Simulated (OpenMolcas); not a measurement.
# A workflow on Ge2SiH8 (SMILES [GeH3][SiH2][GeH3])

We compute a series of 15 runs (HF/ANO-S-VDZ, CASSCF(6,5)/ANO-S-VDZ, SC-NEVPT2(6,5)/ANO-S-VDZ, CASPT2[IPEA 0](6,5)/ANO-S-VDZ, CASPT2[IPEA 0.1](6,5)/ANO-S-VDZ, MC-PDFT[tBLYP](6,5)/ANO-S-VDZ, MC-PDFT[tOPBE](6,5)/ANO-S-VDZ, RASSCF(6,9)/ANO-S-VDZ) of Ge2H8Si. 

The results are computed with OpenMolcas 26.06.

1 further run of the same task is left out (it didn't finish).

## (1) The system as given

Ge2SiH8 has 11 atoms, charge 0, and is taken as a singlet. SMILES: `[GeH3][SiH2][GeH3]`. The coordinates come from a PBE0-D4/def2-TZVP relaxation.

Bond lengths: Ge1–Si2 2.379 Å, Si2–Ge3 2.379 Å, Ge1–H4 1.538 Å, Ge1–H5 1.538 Å, Ge1–H6 1.538 Å, Si2–H7 1.489 Å, Si2–H8 1.489 Å, Ge3–H9 1.538 Å, Ge3–H10 1.538 Å, Ge3–H11 1.538 Å. Some angles: Ge1–Si2–Ge3 110.5°, Ge1–Si2–H7 109.5°, Ge1–Si2–H8 109.5°, Ge3–Si2–H7 109.5°, Ge3–Si2–H8 109.5°, Si2–Ge1–H4 111.3°, Si2–Ge1–H5 110.1°, Si2–Ge1–H6 110.1°, Si2–Ge3–H9 110.1°, Si2–Ge3–H10 110.1°.

## (2) A single-point energy at HF/ANO-S-VDZ (RICD fitting) (run 1)

File step1.inp:

```
* Ge2H8Si Hartree-Fock

&GATEWAY
  Coord
  11
  angstrom
  Ge      -1.314800       1.329100      -0.648100
  Si      -0.420300      -0.850100      -0.318100
  Ge       1.631200      -0.735900       0.880400
  H       -2.643400       1.277800      -1.421300
  H       -0.321200       2.193400      -1.442700
  H       -1.566300       2.008100       0.708900
  H       -0.189900      -1.498600      -1.638400
  H       -1.395700      -1.678400       0.443000
  H        1.405900      -0.077200       2.251900
  H        2.652000       0.110600       0.101200
  H        2.227800      -2.135700       1.103800
  Basis=ANO-S-VDZ
  Group=NoSym
  RICD

&SEWARD

&SCF
  PrOrbitals=1 1
```

On the command line:

```console
export MOLCAS_MEM=1860
pymolcas step1.inp > step1.log
```

Log, shortened:

```text
--- Start Module: gateway ---
[...]
--- Stop Module: gateway /rc=_RC_ALL_IS_WELL_ ---
[...]
--- Start Module: seward ---
[...]
      Basis functions           73
--- Stop Module: seward /rc=_RC_ALL_IS_WELL_ ---
[...]
--- Start Module: scf ---
[...]
       Convergence after  10 Iterations
[...]
::    Total SCF energy                              -4444.2669017438
[...]
      Total spin, S                                     0.0000000000
[...]
      Total electronic charge=   86.000000
      Total            charge=   -0.000000
[...]
      Dipole Moment (debye):
      Origin of the operator (angstrom)=    0.0642    0.1102    0.0456
                   X= -5.7393E-02               Y= -1.1438E-01               Z= -4.3249E-02           Total=  1.3509E-01
      Quadrupole Moment (debye*angstrom):
[...]
--- Stop Module: scf /rc=_RC_ALL_IS_WELL_ ---
[...]
```

It took 8.4 s on 1 thread of Intel Xeon Platinum 8259CL at 2.50GHz (Skylake/Cascade Lake), shared host; peak memory 0.14 GiB.

## (3) The vertical excitations at CASSCF(6,5)/ANO-S-VDZ (RICD fitting, 6 states averaged) (run 2)

File step2.inp:

```
* Ge2H8Si CASSCF

&GATEWAY
 Coord
 11
 angstrom
 Ge      -1.314800       1.329100      -0.648100
 Si      -0.420300      -0.850100      -0.318100
 Ge       1.631200      -0.735900       0.880400
 H       -2.643400       1.277800      -1.421300
 H       -0.321200       2.193400      -1.442700
 H       -1.566300       2.008100       0.708900
 H       -0.189900      -1.498600      -1.638400
 H       -1.395700      -1.678400       0.443000
 H        1.405900      -0.077200       2.251900
 H        2.652000       0.110600       0.101200
 H        2.227800      -2.135700       1.103800
 Basis=ANO-S-VDZ
 Group=NoSym
 RICD

&SEWARD

&RASSCF
 FileOrb=$CurrDir/step1.ScfOrb
 Spin=1
 Nactel=6 0 0
 Inactive=40
 Ras2=5
 CIRoot=6 6 1
 OrbListing=Few
```

On the command line:

```console
export MOLCAS_MEM=1860
pymolcas step2.inp > step2.log
```

Log, shortened:

```text
[...]
      Basis functions           73
[...]
      Number of active orbitals                  5
[...]
      Spin quantum number                      0.0
[...]
      Active orbitals                            5
[...]
      Number of CSFs                            50
[...]
      Number of root(s) required                 6
[...]
      Convergence after 42 iterations
[...]
      Natural orbitals and occupation numbers for root  1
      sym 1:   1.999923   1.998570   1.996361   0.003010   0.002136
      Natural orbitals and occupation numbers for root  2
      sym 1:   1.999845   1.944057   1.052665   0.949399   0.054034
      Natural orbitals and occupation numbers for root  3
      sym 1:   1.999779   1.992989   1.022129   0.005848   0.979254
      Natural orbitals and occupation numbers for root  4
      sym 1:   1.999848   1.105214   1.980420   0.912221   0.002297
[...]
::    RASSCF root number  1 Total energy:  -4444.26265225
::    RASSCF root number  2 Total energy:  -4443.96604592
::    RASSCF root number  3 Total energy:  -4443.95715257
::    RASSCF root number  4 Total energy:  -4443.93546002
::    RASSCF root number  5 Total energy:  -4443.93332827
::    RASSCF root number  6 Total energy:  -4443.88958058
[...]
```

It took 19 s on 1 thread of Intel Xeon Platinum 8259CL at 2.50GHz (Skylake/Cascade Lake), shared host; peak memory 0.14 GiB.

The roots found:

```csv
excited state,energy (eV)
1,8.071
2,8.313
3,8.903
4,8.961
5,10.152
```

Runs 3 to 8 aren't shown in full; the table further down has their settings and results.

## (4) The excited states at CASSCF(6,5)/ANO-S-VDZ (RICD fitting, 6 states averaged) (run 9)

File step9.input:

```
>>> EXPORT MOLCAS_PRINT=2
&GATEWAY
Coord
11
angstrom
Ge      -1.314800       1.329100      -0.648100
Si      -0.420300      -0.850100      -0.318100
Ge       1.631200      -0.735900       0.880400
H       -2.643400       1.277800      -1.421300
H       -0.321200       2.193400      -1.442700
H       -1.566300       2.008100       0.708900
H       -0.189900      -1.498600      -1.638400
H       -1.395700      -1.678400       0.443000
H        1.405900      -0.077200       2.251900
H        2.652000       0.110600       0.101200
H        2.227800      -2.135700       1.103800
Basis = ANO-S-VDZ
Group = NoSym
RICD
&SEWARD
&RASSCF
FileOrb = $CurrDir/step2.RasOrb
Spin = 1
Nactel = 6 0 0
Inactive = 40
Ras2 = 5
CIRoot = 6 6 1
OrbListing = Few
&RASSI
NrOfJobIphs = 1 all
```

On the command line:

```console
export MOLCAS_MEM=1860
pymolcas step9.input > step9.log
```

Log:

```text
--- Start Module: gateway ---

                                              &GATEWAY

                       available to each process: 1.9 GB of memory, 1 thread

++    Symmetry information:
      ---------------------

                    Character Table for C1

                             E
                    a        1  x, y, xy, Rz, z, xz, Ry, yz, Rx, I
--

++    Basis set information:
      ----------------------

      Basis set label: GE.ANO-S...5S4P1D.

      Electronic valence basis set:
      ------------------
      Associated Effective Charge  32.000000 au
      Associated Actual Charge     32.000000 au
      Nuclear Model: Point charge

      Shell  nPrim  nBasis  Cartesian Spherical Contaminant
         s      17       5        X
         p      15       4        X
         d       9       1                 X

      Basis set label: SI.ANO-S...4S3P.

      Electronic valence basis set:
      ------------------
      Associated Effective Charge  14.000000 au
      Associated Actual Charge     14.000000 au
      Nuclear Model: Point charge

      Shell  nPrim  nBasis  Cartesian Spherical Contaminant
         s      13       4        X
         p      10       3        X

      Basis set label: GE.ANO-S...5S4P1D.

      Electronic valence basis set:
      ------------------
      Associated Effective Charge  32.000000 au
      Associated Actual Charge     32.000000 au
      Nuclear Model: Point charge

      Shell  nPrim  nBasis  Cartesian Spherical Contaminant
         s      17       5        X
         p      15       4        X
         d       9       1                 X

      Basis set label: H.ANO-S...2S.

      Electronic valence basis set:
      ------------------
      Associated Effective Charge   1.000000 au
      Associated Actual Charge      1.000000 au
      Nuclear Model: Point charge

      Shell  nPrim  nBasis  Cartesian Spherical Contaminant
         s       7       2        X
--

++    Molecular structure info:
      -------------------------

                    ************************************************
                    **** Cartesian Coordinates / bohr, angstrom ****
                    ************************************************

     Center  Label                x              y              z                     x              y              z
        1      GE1             -2.484612       2.511635      -1.224732             -1.314800       1.329100      -0.648100
        2      SI2             -0.794252      -1.606456      -0.601122             -0.420300      -0.850100      -0.318100
        3      GE3              3.082521      -1.390649       1.663715              1.631200      -0.735900       0.880400
[... 7 lines of this table left out ...]
       11      H11              4.209932      -4.035888       2.085880              2.227800      -2.135700       1.103800

                    ***************************************
                    *    InterNuclear Distances / bohr    *
                    ***************************************

               1 GE1           2 SI2           3 GE3           4 H4            5 H5            6 H6
    1 GE1      0.000000
    2 SI2      4.494984        0.000000
    3 GE3      7.386739        4.495045        0.000000
    4 H4       2.906524        6.177752        9.932307        0.000000
[... 6 lines of this table left out ...]
   11 H11      9.932126        6.177700        2.906298       12.211302       10.643566       10.643406

               7 H7            8 H8            9 H9           10 H10          11 H11
    7 H7       0.000000
    8 H8       4.558319        0.000000
    9 H9       8.387785        6.990690        0.000000
   10 H10      6.992530        8.387750        4.710517        0.000000
   11 H11      7.012598        7.013795        4.717157        4.717135        0.000000

                    *******************************************
                    *    InterNuclear Distances / angstrom    *
                    *******************************************

               1 GE1           2 SI2           3 GE3           4 H4            5 H5            6 H6
    1 GE1      0.000000
    2 SI2      2.378643        0.000000
    3 GE3      3.908894        2.378675        0.000000
    4 H4       1.538066        3.269126        5.255951        0.000000
[... 6 lines of this table left out ...]
   11 H11      5.255855        3.269098        1.537946        6.461943        5.632333        5.632248

               7 H7            8 H8            9 H9           10 H10          11 H11
    7 H7       0.000000
    8 H8       2.412158        0.000000
    9 H9       4.438625        3.699314        0.000000
   10 H10      3.700288        4.438606        2.492698        0.000000
   11 H11      3.710907        3.711540        2.496212        2.496200        0.000000

                    **************************************
                    *    Valence Bond Angles / degree    *
                    **************************************
                          Atom centers                 Phi
                      4 H4       1 GE1      5 H5       108.49
                      4 H4       1 GE1      6 H6       108.48
                      5 H5       1 GE1      6 H6       108.26
                      7 H7       2 SI2      8 H8       108.20
                      9 H9       3 GE3     10 H10      108.26
                      9 H9       3 GE3     11 H11      108.49
                     10 H10      3 GE3     11 H11      108.48
--

            Nuclear Potential Energy            475.36413125 au

--- Stop Module: gateway /rc=_RC_ALL_IS_WELL_ ---
--- Module gateway spent 3 seconds ---

[... 51 lines left out ...]
      Nuclear repulsion energy =  475.36413125
[... 68 lines left out ...]
                                         RASSCF iterations: Energy and convergence statistics
[... 17 lines left out ...]
      Note: transformation to natural orbitals
[... 3 lines left out ...]
      energy=   -4444.262652
[... 3 lines left out ...]
      printout of CI-coefficients larger than  0.05 for root  2
[... 1 line left out ...]
      conf/sym  11111     Coeff  Weight
[... 7 lines left out ...]
      energy=   -4443.957152
[... 5 lines left out ...]
      printout of CI-coefficients larger than  0.05 for root  4
[... 1 line left out ...]
      conf/sym  11111     Coeff  Weight
[... 6 lines left out ...]
      energy=   -4443.933328
[... 6 lines left out ...]
      printout of CI-coefficients larger than  0.05 for root  6
[... 1 line left out ...]
      conf/sym  11111     Coeff  Weight
[... 5 lines left out ...]
      Natural orbitals and occupation numbers for root  2
[... 5 lines left out ...]
      Natural orbitals and occupation numbers for root  4
[... 5 lines left out ...]
      Natural orbitals and occupation numbers for root  6
[... 6 lines left out ...]
++    Final optimization conditions:
[... 13 lines left out ...]
      Final state energy(ies):
[... 3 lines left out ...]
::    RASSCF root number  2 Total energy:  -4443.96604667
[... 1 line left out ...]
::    RASSCF root number  4 Total energy:  -4443.93546050
[... 1 line left out ...]
::    RASSCF root number  6 Total energy:  -4443.88958093
[... 75 lines left out ...]
      Dipole Moment (debye):
[... 112 lines left out ...]
      Dipole Moment (debye):
[... 112 lines left out ...]
      Dipole Moment (debye):
[... 112 lines left out ...]
      Dipole Moment (debye):
[... 112 lines left out ...]
      Dipole Moment (debye):
[... 112 lines left out ...]
      Dipole Moment (debye):
[... 83 lines left out ...]
      Natural orbitals for root   2 are written to the RASORB.2 file
[... 1 line left out ...]
      Natural orbitals for root   4 are written to the RASORB.4 file
[... 1 line left out ...]
      Natural orbitals for root   6 are written to the RASORB.6 file
[... 1 line left out ...]
      Spin density orbitals for root   2 are written to the SPDORB.2 file
[... 1 line left out ...]
      Spin density orbitals for root   4 are written to the SPDORB.4 file
[... 1 line left out ...]
      Spin density orbitals for root   6 are written to the SPDORB.6 file
[... 12 lines left out ...]
      ********************************************************************************
      *                             General data section                             *
      ********************************************************************************

   Specific data for JOBIPH file JOBIPH
   -------------------------------------

   Header from SEWARD:

   CASSCF title (first line only):
       (No title given)

  STATE IRREP:                1
  SPIN MULTIPLICITY:          1
  ACTIVE ELECTRONS:           6
  MAX RAS1 HOLES:             0
  MAX RAS3 ELECTRONS:         0
  NR OF CONFIG:              50

   The following data are common to all the states:
   ------------------------------------------------
   (note: frozen counts as inactive, deleted as secondary)

      Nr of irreps: 1

                 Total     No./Irrep
      Irrep                  1
                             a

      INACTIVE      40      40
      ACTIVE         5       5
      SECONDARY     28      28
      BASIS         73      73

      RAS1           0       0
      RAS2           5       5
      RAS3           0       0

        MATRIX ELEMENTS WILL BE COMPUTED FOR THE FOLLOWING ONE-ELECTRON OPERATORS, UNLESS ZERO BY SYMMETRY.
   (Herm=Hermitian, Anti=Antihermitian, Sing=Singlet operator, Trip=Triplet operator)
     MLTPL  0   1 (HERMSING)     MLTPL  1   1 (HERMSING)     MLTPL  1   2 (HERMSING)
     MLTPL  1   3 (HERMSING)     MLTPL  2   1 (HERMSING)     MLTPL  2   2 (HERMSING)
     MLTPL  2   3 (HERMSING)     MLTPL  2   4 (HERMSING)     MLTPL  2   5 (HERMSING)
     MLTPL  2   6 (HERMSING)     VELOCITY   1 (ANTISING)     VELOCITY   2 (ANTISING)
     VELOCITY   3 (ANTISING)     ANGMOM     1 (ANTISING)     ANGMOM     2 (ANTISING)
     ANGMOM     3 (ANTISING)     MLTPV  2   1 (ANTISING)     MLTPV  2   2 (ANTISING)
     MLTPV  2   3 (ANTISING)     MLTPV  2   4 (ANTISING)     MLTPV  2   5 (ANTISING)
     MLTPV  2   6 (ANTISING)

       EIGENSTATES OF A SPIN-FREE HAMILTONIAN WILL BE COMPUTED BASED ON:

  A Hamiltonian matrix computed by RASSI.

  Nr of states:                    6

   State:        1   2   3   4   5   6
  JobIph:        1   1   1   1   1   1
 Root nr:        1   2   3   4   5   6

  HAMILTONIAN MATRIX FOR THE ORIGINAL STATES:

  Diagonal, with energies
  -4444.26265154  -4443.96604668  -4443.95715247  -4443.93546051  -4443.93332760
  -4443.88958094

      OVERLAP MATRIX FOR THE ORIGINAL STATES:

  Diagonal, with elements
      1.00000000      1.00000000      1.00000000      1.00000000      1.00000000
      1.00000000

::    RASSI State    1     Total energy:   -4444.26265153686654
::    RASSI State    2     Total energy:   -4443.96604668135205
::    RASSI State    3     Total energy:   -4443.95715246831969
::    RASSI State    4     Total energy:   -4443.93546050978875
::    RASSI State    5     Total energy:   -4443.93332759824716
::    RASSI State    6     Total energy:   -4443.88958094087138

      ****************************************************************************************************
      *                                         Spin-free section                                        *
      *                 Note: index according to input order, order according to energy.                 *
      ****************************************************************************************************

  SPIN-FREE ENERGIES:
  (Shifted by EMIN (a.u.) =      -4444.2626515369)

 SF State       Relative EMIN(au)   Rel lowest level(eV)    D:o, cm**(-1)

     1             0.0000000000        0.0000000000              0.0000
     2             0.2966048555        8.0710292858          65097.2413
     3             0.3054990685        8.3130531520          67049.2955
     4             0.3271910271        8.9033214140          71810.1301
     5             0.3293239386        8.9613608938          72278.2500
     6             0.3730705960       10.1517680846          81879.5315

++ Dipole transition strengths (spin-free states):
   -----------------------------------------------
     for osc. strength at least  1.00000000E-05

      From   To        Osc. strength     Einstein coefficients Ax, Ay, Az (sec-1)    Total A (sec-1)
     -----------------------------------------------------------------------------------------------
         1    2       8.62279576E-01  1.37914517E+09  6.87558587E+08  3.70632755E+08  2.43733652E+09
         1    3       4.02870354E-01  1.49779970E+08  9.62808064E+08  9.54927432E+07  1.20808078E+09
         1    4       1.85393970E-01  1.02349164E+08  4.75338563E+08  6.00017608E+07  6.37689488E+08
[... 11 lines of this table left out ...]
         5    6       3.48882701E-03  5.36318531E+04  1.18173802E+03  1.59712475E+05  2.14526066E+05
     -----------------------------------------------------------------------------------------------
--

++ Velocity transition strengths (spin-free states):
   -------------------------------------------------
     for osc. strength at least  1.00000000E-05

      From   To        Osc. strength     Einstein coefficients Ax, Ay, Az (sec-1)    Total A (sec-1)
     -----------------------------------------------------------------------------------------------
         1    2       5.85178507E-01  9.35958672E+08  4.66569410E+08  2.51549068E+08  1.65407715E+09
         1    3       2.64666174E-01  9.59659313E+07  6.35987026E+08  6.16971946E+07  7.93650152E+08
         1    4       1.51006495E-01  8.18041994E+07  3.89362735E+08  4.82418392E+07  5.19408773E+08
[... 11 lines of this table left out ...]
         5    6       3.34414466E-03  5.14446092E+04  1.13148266E+03  1.53053536E+05  2.05629627E+05
     -----------------------------------------------------------------------------------------------
--

++ Length and velocity gauge comparison (spin-free states):
   --------------------------------------------------------

 --------------------------------------------------
 A comparison between the dipole oscillator strengths in
 length and velocity gauge will be performed

     All dipole oscillator differences above the tolerance of   1.00000000E-01  will be printed

 Due to basis set deficiency these oscillator may be problematic

 The tolerance is defined as ABS(1-O_l/O_v)
 O_l : dipole oscillator strength in length gauge
 O_p : dipole oscillator strength in velocity gauge
 --------------------------------------------------

  Problematic transitions have been found

      From   To       Difference (%) Osc. st. (len.) Osc. st. (vel.)
     ---------------------------------------------------------------
         1    2            47.353255  8.62279576E-01  5.85178507E-01
         1    3            52.218301  4.02870354E-01  2.64666174E-01
         1    4            22.772183  1.85393970E-01  1.51006495E-01
[... 10 lines of this table left out ...]
         4    6           116.695631  1.58202216E-03  7.30066479E-04
     ---------------------------------------------------------------

 Number of problematic transitions =                    14

--

 Electric-dipole - electric-octupole not included
 Electric-dipole - magnetic-quadrupole not included

      ****************************************************************************************************
      *                                    Special properties section                                    *
      ****************************************************************************************************

--- Stop Module: rassi /rc=_RC_ALL_IS_WELL_ ---

.##################.
.# Happy landing! #.
.##################.

    Timing: Wall=11.42 User=10.35 System=1.04
```

It took 12 s on 1 thread of Intel Xeon Platinum 8259CL at 2.50GHz (Skylake/Cascade Lake), shared host; peak memory 0.14 GiB.

The roots found:

```csv
excited state,energy (eV),strength
1,8.071,0.8623
2,8.313,0.4029
3,8.903,0.1854
4,8.961,0.8219
5,10.152,0.0052
```

Runs 10 to 14 aren't shown in full; the table further down has their settings and results.

(Continued in part 2 of 2.)
